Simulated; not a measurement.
# CCSD(T)/def2-SVPD (core potential) run of SnH2Cl2 (SMILES [Cl][SnH2][Cl])

Aim: the vertical electron affinity of SnH2Cl2 at CCSD(T)/def2-SVPD (core potential), from 2 runs. 

The results are computed with an electronic-structure code.

54 further runs of the same task are left out: 54 set aside as unsound or not needed.

**1. The structure to begin with**

SnH2Cl2: 5 atoms, total charge 0, spin state singlet. SMILES: `[Cl][SnH2][Cl]`. The coordinates come from a PBE0-D4/def2-TZVP relaxation.

Bond lengths: Cl1–Sn2 2.316 Å, Sn2–Cl3 2.316 Å, Sn2–H4 1.695 Å, Sn2–H5 1.695 Å. Angles: Cl1–Sn2–Cl3 106.5°, Cl1–Sn2–H4 107.8°, Cl1–Sn2–H5 107.8°, Cl3–Sn2–H4 107.8°, Cl3–Sn2–H5 107.8°, H4–Sn2–H5 118.6°.

**2. The energy at CCSD(T)/def2-SVPD (core potential)**

molecule.yaml

```yaml
crystal:
  periodic: [false, false, false]
  atoms:
    - symbol: Cl
      position_ang: [-1.795300, -0.326200, 1.206500]
    - symbol: Sn
      position_ang: [0.192400, -0.102900, 0.038600]
    - symbol: Cl
      position_ang: [-0.250400, 1.295500, -1.753900]
    - symbol: H
      position_ang: [0.602200, -1.626300, -0.582100]
    - symbol: H
      position_ang: [1.301000, 0.686300, 1.049400]
basis:
  gaussian:
    orbitals: def2-SVPD
correlation:
  method: ccsd_t
  frozen_orbitals: {Cl: 5, H: 0, Sn: 4}
accuracy: high
scf:
  omitted_lower_state_checks: [cluster_reference, increment]
```

Run with:

```sh
dft run molecule.yaml --threads 1 --pin off --max-ram 3480MiB --events-out events.jsonl --progress --plain --runs-dir runs
```

The log of the run, cut to the lines that bear on the results:

```text
Warning: RAYON_NUM_THREADS=1 ignored (pool sized by the plan → 1); use --threads N
Functional definition: HF
  name "HF"
[...]
2112 factors; integrals over basis functions are off by at most 3.7e-9 eV
[...]
mean field -30839.00196921 eV, -1133.3124189421 hartree, gradient 2.4e-8 eV, S^2 0.000000; 0 other end points of the search recorded, 0 dependent functions left out
14 core orbitals not correlated: weight in the atoms' cores, before any rotation towards them, 1.000 or more for the frozen orbitals, at most 0.000 for the correlated occupied ones
reference -30839.00196921 eV, -1133.3124189421 hartree; 15, 15 occupied and 73, 73 virtual orbitals, 2112 factors
second order -11.09068228 eV of doubles, -0.00000000 eV of singles
cycle   1  -11.82674458 eV  change   -7.4e-1 eV  update   7.3e-2
[...]
cycle  20  -12.14599295 eV  change  -8.0e-10 eV  update   2.2e-9
perturbative correction -0.33520251 eV, -0.0123184650 hartree
Total energy: -30851.48316467 eV, -1133.7710944151 hartree
Checks for a lower state left out: cluster_reference, increment
```

Run time: 29 s. Hardware: 1 thread of Arm Neoverse V2, shared host; peak memory 0.68 GiB.

**3. The doublet anion**

input.yaml

```yaml
basis:
  gaussian: {orbitals: def2-SVPD}
crystal:
  periodic: [false, false, false]
  atoms:
    - {symbol: Cl, position_ang: [-1.795300, -0.326200, 1.206500]}
    - {symbol: Sn, position_ang: [0.192400, -0.102900, 0.038600]}
    - {symbol: Cl, position_ang: [-0.250400, 1.295500, -1.753900]}
    - {symbol: H, position_ang: [0.602200, -1.626300, -0.582100]}
    - {symbol: H, position_ang: [1.301000, 0.686300, 1.049400]}
correlation: {method: ccsd_t, frozen_orbitals: {Cl: 5, H: 0, Sn: 4}}
total_charge: -1
scf: {omitted_lower_state_checks: [cluster_reference, increment]}
accuracy: high
magnetization: {spin_polarized: true, initial_magnetization: 1}
```

Run with:

```sh
dft run input.yaml --threads 1 --pin off --max-ram 3480MiB --events-out events.jsonl --progress --plain --runs-dir runs
```

The log of the run:

```text
Warning: RAYON_NUM_THREADS=1 ignored (pool sized by the plan → 1); use --threads N
[... 16 lines left out ...]
14 core orbitals not correlated: weight in the atoms' cores, before any rotation towards them, 1.000 or more for the frozen orbitals, at most 0.000 for the correlated occupied ones
[... 36 lines left out ...]
Total energy: -30850.87423287 eV, -1133.7487165842 hartree
Checks for a lower state left out: cluster_reference, increment
```

Run time: 2.8 min. Hardware: 1 thread of Arm Neoverse V2, shared host; peak memory 1.5 GiB.

**4. What came out**

Level: CCSD(T)/def2-SVPD (core potential), 14 core orbitals frozen.

| quantity | value |
| --- | --- |
| singlet SnH2Cl2: total energy | -1133.77109 Eh |
| singlet SnH2Cl2: correlation energy (14 core orbitals frozen) | -458.7 mEh |
| singlet SnH2Cl2: (T) correction | -12.32 mEh |
| singlet SnH2Cl2: T1 diagnostic | 0.009 |
| doublet anion: total energy | -1133.74872 Eh |
| doublet anion: correlation energy (14 core orbitals frozen) | -480.9 mEh |
| doublet anion: (T) correction | -14.16 mEh |
| doublet anion: ⟨S²⟩ of the reference determinant | 0.755 |
| doublet anion: T1 diagnostic | 0.033 |
| vertical electron affinity (to the doublet anion) | -0.609 eV |

In words: The anion lies 0.61 eV (14.0 kcal/mol) above the neutral: the electron isn't bound at this level, and such a value depends on the basis. The triples (singlet SnH2Cl2) make up 2.7 % of the correlation energy. The triples (doublet anion) make up 2.9 % of the correlation energy.
